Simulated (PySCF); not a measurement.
# C₃H₇FO₃Se: a tour of settings, part 2 of 2

PySCF 2.14.0. Atoms count from 0.

### Step 5. NMR shieldings: PBE0/6-311G** in acetone

Job settings and geometry (Å):

```
{"job": {"kind": "nmr", "xc": "PBE0", "basis": "6-311G**", "solvent": "acetone", "pop": false}, "charge": 0, "multiplicity": 1}
C     -1.754153    -0.967615     0.542712
O     -1.164543    -0.782062    -0.734274
C     -0.775492     0.493751    -0.984031
Se     0.763746     1.130060     0.148147
O      1.527174     2.261614    -0.646904
O      0.294709     1.598307     1.582887
C      2.047775    -0.378458     0.315712
F      1.494837    -1.404796     0.986519
H     -2.053632    -2.011809     0.589161
H     -1.036889    -0.754696     1.339758
H     -2.628218    -0.320086     0.663836
H     -0.409467     0.573007    -2.008902
H     -1.545942     1.258923    -0.783127
H      2.335513    -0.706515    -0.685702
H      2.900170     0.018366     0.882503
```

Level: GIAO PBE0/6-311G** NMR shielding, non-relativistic, IEF-PCM acetone.

Output:

```text
coarse grid: 61016 points
cycle   1  E = -2844.3786165992  dE = -1.205e+00  |g| = 2.269e+00  |ddm| = 3.309e+00
cycle   2  E = -2842.9677553293  dE =  1.411e+00  |g| = 3.221e+00  |ddm| = 3.207e+00
cycle   3  E = -2844.6530903316  dE = -1.685e+00  |g| = 8.136e-01  |ddm| = 2.819e+00
cycle   4  E = -2844.7706838814  dE = -1.176e-01  |g| = 2.652e-01  |ddm| = 6.781e-01
cycle   5  E = -2844.7797522038  dE = -9.068e-03  |g| = 9.500e-02  |ddm| = 2.350e-01
cycle   6  E = -2844.7811144522  dE = -1.362e-03  |g| = 4.003e-02  |ddm| = 8.363e-02
cycle   7  E = -2844.7813610602  dE = -2.466e-04  |g| = 9.964e-03  |ddm| = 2.938e-02
cycle   8  E = -2844.7813776341  dE = -1.657e-05  |g| = 2.590e-03  |ddm| = 7.298e-03
cycle   9  E = -2844.7813788454  dE = -1.211e-06  |g| = 5.151e-04  |ddm| = 2.288e-03
final grid: 129536 points
cycle  10  E = -2844.7813236419  dE = -3.962e-08  |g| = 6.742e-04  |ddm| = 1.675e-03
cycle  11  E = -2844.7813235557  dE =  8.618e-08  |g| = 1.016e-03  |ddm| = 1.112e-03
cycle  12  E = -2844.7813237176  dE = -1.619e-07  |g| = 1.402e-04  |ddm| = 6.343e-04
cycle  13  E = -2844.7813237212  dE = -3.577e-09  |g| = 3.481e-05  |ddm| = 1.216e-04
cycle  14  E = -2844.7813237214  dE = -2.115e-10  |g| = 7.805e-06  |ddm| = 2.782e-05
converged SCF energy = -2844.7813237214

GIAO shielding tensors (ppm)
atom      isotropic    diamagn.    paramagn.     s11        s22        s33       span
  0 C      127.286     248.699    -121.413     96.129    101.183    184.548     88.420
  1 O      291.615     391.638    -100.023    243.082    287.268    344.495    101.412
  2 C       84.673     252.507    -167.834     46.860     80.487    126.672     79.812
  3 Se     819.147    2999.339   -2180.191    508.168    823.366   1125.907    617.739
  4 O      130.902     395.510    -264.608     68.008    110.786    213.912    145.904
  5 O      110.616     398.785    -288.169     38.031    122.479    171.339    133.309
  6 C       86.681     247.847    -161.166     56.906     78.090    125.046     68.140
  7 F      415.361     472.032     -56.671    362.247    379.907    503.929    141.683
  8 H       28.054      29.730      -1.676     24.651     25.481     34.030      9.379
  9 H       28.069      32.162      -4.092     24.049     28.952     31.207      7.159
 10 H       28.315      29.951      -1.636     25.127     26.160     33.658      8.531
 11 H       26.362      30.140      -3.778     22.216     27.637     29.234      7.018
 12 H       26.757      30.289      -3.532     22.297     27.665     30.309      8.012
 13 H       25.984      29.173      -3.190     22.633     26.625     28.693      6.060
 14 H       26.239      26.900      -0.661     21.952     27.143     29.622      7.671
```

It took 24 s on 1 thread of AMD EPYC 9R14, shared host; peak memory 1.1 GiB.

Key values: σ C2 84.7, C6 86.7, C0 127.3, O4 120.8, H13 26.11, H11 26.56 ppm (means over like atoms).

### Step 6. NMR shieldings: OPBE/pcSseg-1

Settings changed since step 5:

```diff
@@ -1,2 +1,2 @@
-{"job": {"kind": "nmr", "xc": "PBE0", "basis": "6-311G**", "solvent": "acetone", "pop": false}, "charge": 0, "multiplicity": 1}
+{"job": {"kind": "nmr", "xc": "OPBE", "basis": "pcSseg-1", "pop": true, "scf": {"damp": 0.9, "max_cycle": 52}}, "charge": 0, "multiplicity": 1}
 C     -1.754153    -0.967615     0.542712
```

With the program's defaults for keys left out, this is: GIAO OPBE/pcSseg-1 NMR shielding, non-relativistic, gas phase.

Output:

```text
damping 0.90 in the first 6 cycles
final grid: 129536 points
cycle   1  E = -2845.2010028101  dE =  5.612e-01  |g| = 1.672e+00  |ddm| = 3.812e+00
cycle   2  E = -2845.4181779373  dE = -2.172e-01  |g| = 1.211e+00  |ddm| = 2.968e-01
cycle   3  E = -2845.5313196489  dE = -1.131e-01  |g| = 8.756e-01  |ddm| = 2.280e-01
cycle   4  E = -2845.5872364179  dE = -5.592e-02  |g| = 6.410e-01  |ddm| = 1.681e-01
cycle   5  E = -2845.6139611565  dE = -2.672e-02  |g| = 4.814e-01  |ddm| = 1.202e-01
cycle   6  E = -2845.4923095896  dE =  1.217e-01  |g| = 9.045e-01  |ddm| = 9.768e-01
cycle   7  E = -2844.9085273587  dE =  5.838e-01  |g| = 2.011e+00  |ddm| = 1.967e+00
cycle   8  E = -2845.6372372435  dE = -7.287e-01  |g| = 1.132e-01  |ddm| = 1.292e+00
cycle   9  E = -2845.6371718906  dE =  6.535e-05  |g| = 1.079e-01  |ddm| = 1.962e-01
cycle  10  E = -2845.6395968094  dE = -2.425e-03  |g| = 3.127e-02  |ddm| = 1.338e-01
cycle  11  E = -2845.6397496646  dE = -1.529e-04  |g| = 1.487e-02  |ddm| = 2.675e-02
cycle  12  E = -2845.6397923990  dE = -4.273e-05  |g| = 5.729e-03  |ddm| = 1.412e-02
cycle  13  E = -2845.6397992945  dE = -6.896e-06  |g| = 7.700e-04  |ddm| = 4.616e-03
cycle  14  E = -2845.6397993743  dE = -7.978e-08  |g| = 1.939e-04  |ddm| = 7.277e-04
cycle  15  E = -2845.6397993799  dE = -5.611e-09  |g| = 1.041e-04  |ddm| = 2.493e-04
cycle  16  E = -2845.6397993817  dE = -1.801e-09  |g| = 3.491e-05  |ddm| = 9.370e-05
cycle  17  E = -2845.6397993819  dE = -1.901e-10  |g| = 5.858e-06  |ddm| = 2.391e-05
converged SCF energy = -2845.6397993819

GIAO shielding tensors (ppm)
atom      isotropic    diamagn.    paramagn.     s11        s22        s33       span
  0 C      124.810     248.568    -123.758     93.948    100.427    180.054     86.107
  1 O      275.789     394.187    -118.397    227.854    272.300    327.215     99.361
  2 C       85.212     248.914    -163.703     48.111     80.812    126.711     78.600
  3 Se     818.522    3000.417   -2181.895    436.678    798.700   1220.188    783.511
  4 O       91.296     401.743    -310.448     31.039     83.730    159.118    128.079
  5 O       66.894     404.558    -337.663     -0.566     70.574    130.674    131.240
  6 C       86.119     243.661    -157.541     55.098     77.455    125.806     70.707
  7 F      389.644     473.629     -83.985    338.419    360.490    470.024    131.605
  8 H       27.847      29.117      -1.270     24.525     25.410     33.606      9.081
  9 H       27.290      31.691      -4.401     23.327     28.388     30.155      6.828
 10 H       28.163      29.328      -1.165     24.907     26.118     33.463      8.556
 11 H       26.082      29.489      -3.406     22.038     27.544     28.665      6.627
 12 H       26.626      29.524      -2.897     22.317     27.519     30.043      7.727
 13 H       25.733      28.335      -2.602     22.277     26.681     28.242      5.965
 14 H       25.977      26.141      -0.164     21.675     26.861     29.395      7.720
```

It took 40 s on 1 thread of AMD EPYC 9R14, shared host; peak memory 0.85 GiB.

Despite heavy damping, the SCF converged in 17 cycles.

This run: δ C2 102.3, C6 101.4, C0 62.7, O4 254.5, H13 5.82, H11 5.32 ppm (means over like atoms).

### Step 7. Comparing the runs: NMR shifts

Isotropic shieldings (ppm) of some atoms, chosen among heavy atoms and hydrogens apart, means over like atoms, with basis size and wall time:

| run | C0 | H13 | H8 | O4 | O1 | Se3 | F7 | functions | time |
| --- | --- | --- | --- | --- | --- | --- | --- | --- | --- |
| PBE0/pcSseg-1 | 122.8 | 25.95 | 27.81 | 88.1 | 290.6 | 795 | 409.5 | 195 | 30 s |
| PBE0/6-311G** in acetone | 127.3 | 26.11 | 28.15 | 120.8 | 291.6 | 819 | 415.4 | 212 | 24 s |
| OPBE/pcSseg-1 | 124.8 | 25.85 | 27.77 | 79.1 | 275.8 | 819 | 389.6 | 195 | 40 s |

### Step 8. Summary of results

This closing draws on all 2 parts.

```
                                                               quantity                                            value
                                 13C shifts against TMS (PBE0/pcSseg-1)                           105.3, 103.4, 64.1 ppm
 1H shifts against TMS (PBE0/pcSseg-1, means over atoms taken as alike)                             5.76, 5.26, 3.91 ppm
17O shifts against H2O (PBE0/pcSseg-1, means over atoms taken as alike)                                  248.0, 45.5 ppm
                              77Se shifts against Me2Se (PBE0/pcSseg-1)                                          963 ppm
                               19F shifts against CFCl3 (PBE0/pcSseg-1)                                       -238.5 ppm
                                  surface potential, least and greatest                               -1.83 V and 1.72 V
                                        lowest singlet (PBE0/def2-SVPD)                      5.86 eV (212 nm), f = 0.081
                               brightest single state of those computed                      state 5, 6.84 eV, f = 0.157
                                                         lowest triplet                                          5.07 eV
                                           range of the shielding of O4                                79.1 to 120.8 ppm
                                          property runs in this session  5, of which 1 failed and 0 gave unsound results
```

In words: Single values in the summary come from the first run of each kind that ended normally (PBE0/pcSseg-1; PBE0/def2-SVPD), which need not be the best level. The most deshielded carbon is C2 (sp3 CH2 bonded to O and Se), at 105.3 ppm: pulled downfield by the heteroatom. H13, H14 (mean) (hydrogen on an sp3 CH2 bonded to F and Se) lies farthest downfield among hydrogen, at 5.76 ppm; its carbon carries F, hence the downfield position. At PBE0/pcSseg-1: Shielding is most anisotropic at Se3 (span 733 ppm, paramagnetic term -2203 ppm). By nearest atom (PBE0/pcSseg-1), the HOMO sits on O1, O4, O5 about 21 % each; C2 10 % and the LUMO on Se3 21 %; C2, C6 about 16 % each. The first singlet state (HOMO→LUMO 0.91) lies at 5.86 eV and is bright; of the 6 states computed, the strongest absorption comes from state 5 at 6.84 eV. The lowest triplet lies 0.78 eV below the lowest singlet (triplets in Tamm-Dancoff, singlets in full TDDFT). Across the 3 runs the shielding of O4 (with its like atoms) moves most, between 79.1 (OPBE/pcSseg-1) and 120.8 ppm (PBE0/6-311G** in acetone). Spin-orbit coupling is left out, which matters for shieldings and couplings at and beside the heavy atoms.
